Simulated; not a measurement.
# InSbH2: the cost of one run

Program: an electronic-structure code. Level of theory: DFT PBE+D3(BJ), scalar-relativistic, plane waves, PAW. These are calculated values, not measurements.

6 further runs of the same task are left out: 6 set aside as unsound or not needed.

## Step 1: Starting point

The structure is monoclinic, space group Cm (No. 8). The conventional cell has a = 8.046 Å, b = 4.645 Å, c = 18.775 Å, α = 90.00°, β = 90.00°, γ = 90.00°. Around In (site symmetry m) lie 1 H at 1.74 Å. Sb (site symmetry m) has 2 H at 2.41 to 2.75 Å as nearest neighbours. H (site symmetry m) has 1 H at 0.65 Å as nearest neighbours.

As a file:

```
CELL_PARAMETERS angstrom
4.64532 0.00000 0.00000
-2.32266 4.02297 0.00000
0.00000 0.00000 18.77456
ATOMIC_POSITIONS crystal
In 0.33333 0.66667 0.25431
Sb 0.66667 0.33333 0.21305
H 0.08079 0.54039 0.32941
H 0.91921 0.45961 0.32941
```

This is the geometry of the first run shown, built on a cell relaxed beforehand with the same method.

## Step 2: Plan of the line

Atoms count from 1 in the order of the input.

H2 lies flat over one site of a rigid substrate while its bond length and height are varied.

The axes are (1) distance H3-H4: 8 values from 0.650 to 2.650 Å; (2) height of the H2 axis above the plane of In1: 9 values from 0.45 to 3.60 Å.

Nothing else is relaxed. Points are written as (first, second).

## Step 3: Point (0.650 Å, 1.41 Å)

The cell repeats along c, and a dipole correction in the vacuum removes the field between the copies.

Input file input.yaml:

```yaml
crystal:
  lattice:
    - [4.6453219063, 0.0, 0.0]
    - [-2.3226609532, 4.0229667796, 0.0]
    - [0.0, 0.0, 18.7745581424]
  atoms:
    - { symbol: In, position: [0.3333333333, 0.6666666667, 0.2543100139] }
    - { symbol: Sb, position: [0.6666666667, 0.3333333333, 0.2130542817] }
    - { symbol: H, position: [0.0807861506, 0.5403932509, 0.3294116482] }
    - { symbol: H, position: [-0.0807861506, 0.4596067491, 0.3294116482] }
basis:
  ecutwfc: 420
kpoints:
  mp_grid: { grid: [6, 6, 1] }
hamiltonian:
  xc: pbe
  pseudopotentials: { kind: paw, paw: { folder: soft_1 } }
  dispersion: d3bj
scf:
  occupations: { method: gaussian, width: 0.05 }
output:
  forces: true
  eigenvalues: true
efield:
  axis: 3
  dipole_correction: true
  ramp_width: 0.04
```

On the command line:

```sh
dft run input.yaml --threads 1 --pin off --max-ram 3072MiB --backend cpu --events-out ev --progress --plain --runs-dir out
```

**Question.** How long does this run take on 1 thread of Intel Xeon Platinum 8488C (Sapphire Rapids), shared host, and how much memory does it need?

About 6.3 s, with a peak of 0.51 GiB.
